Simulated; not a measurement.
# La2SiF2: what a guessed cell relaxes into, part 3 of 3

Aim: relax a trial structure of La2SiF2 and see where it ends.

DFT PBE, scalar-relativistic, plane waves, PAW. The steps go on from the part before.

## 5. Changed: xc revpbe, ecutwfc left out

Input file input.yaml:

```yaml
crystal:
  lattice:
    - [-1.7315694136, 1.7315694136, 7.8962068468]
    - [1.7315694136, -1.7315694136, 7.8962068468]
    - [1.7315694136, 1.7315694136, -7.8962068468]
  atoms:
    - { symbol: La, position: [0.3711760291, 0.3711760291, 0.0] }
    - { symbol: La, position: [0.6288239709, 0.6288239709, 0.0] }
    - { symbol: Si, position: [0.0, 0.0, 0.0] }
    - { symbol: F, position: [0.2082640576, 0.2082640576, 0.0] }
    - { symbol: F, position: [0.7917359424, 0.7917359424, 0.0] }
kpoints:
  mp_grid: { grid: [16, 16, 16] }
hamiltonian:
  xc: revpbe
scf:
  occupations: { method: gaussian, width: 0.1 }
output:
  forces: true
  eigenvalues: true
  stress: true
```

Command:

```console
dft run input.yaml --threads 1 --pin off --max-ram 2560MiB --backend cpu --events-out ev --progress --plain --runs-dir out
```

Log, shortened:

```text
Warning: RAYON_NUM_THREADS=1 ignored (pool sized by the plan → 1); use --threads N
[...]
Pseudopotentials: kind: paw
Pseudopotential: La, paw, valence charge 11, recommended cutoff 420 eV (normal), La.paw
Pseudopotential: Si, paw, valence charge 4, recommended cutoff 420 eV (normal), Si.paw
Pseudopotential: F, paw, valence charge 7, recommended cutoff 420 eV (normal), F.paw
Functional definition: revPBE
[...]
Crystal: 5 atoms, lattice volume = 94.702 Å³
[...]
  atom   2  La     0.00000000     0.00000000    -0.15209420
  atom   3  Si     0.00000000     0.00000000     0.00000000
  atom   4  F     -0.00000000     0.00000000    -0.00959007
  atom   5  F     -0.00000000     0.00000000     0.00959007
[...]
--- Stress (GPa, compression-positive) ---
        1.922754      -0.000000       0.000000
       -0.000000       1.922754       0.000000
        0.000000       0.000000       2.109553
  P = ⅓ Tr σ = 1.9850 GPa (19.850 kbar)
--- Band table (eV; the first three rows and the last of 349) ---
[... band rows left out ...]
[...]
```

It took 53 s on 1 thread of Arm Neoverse V2, shared host; peak memory 0.81 GiB.

| run | ending | energy change | pressure (GPa) | gap (eV) | force (eV/Å) | cycles | time |
| --- | --- | --- | --- | --- | --- | --- | --- |
| step 4 | converged | - | 0.0 | 0.00 | 0.01 | - | 11 min |
| variant | converged | not comparable | 2.0 | 0.00 | 0.15 | 8 | 53 s |

Total energies don't compare across a change of functional; the pressure goes from 0.0 to 2.0 GPa and the largest force goes from 0.01 to 0.15 eV/Å. At this fixed cell a higher pressure means that this functional prefers a larger volume than the reference.

## 6. What came out

What follows sums up all 3 parts. Changes of volume or cell count from the first structure of part 1.

| quantity | value |
| --- | --- |
| symmetry at the end (tolerance 0.05 Å) | space group I4/mmm (No. 139) |
| conventional cell | a = 3.463 Å, b = 3.463 Å, c = 15.792 Å, α = 90.00°, β = 90.00°, γ = 90.00° |
| volume | 18.94 Å³/atom |
| energy over the elements (uncorrected; H, N, O, F and Cl as molecules) | -2.23 eV/atom |
| gap on the mesh | none (metal) |

What this shows: The space group I4/mmm (No. 139) is kept, and the volume per atom grows by 4.9 % from the first guess. A negative formation energy is needed for stability but isn't enough; other structures and compounds were not set against it here. No finished test with a distortion of lower symmetry is shown, so the end may be a saddle point. Spin-orbit coupling is left out for La.
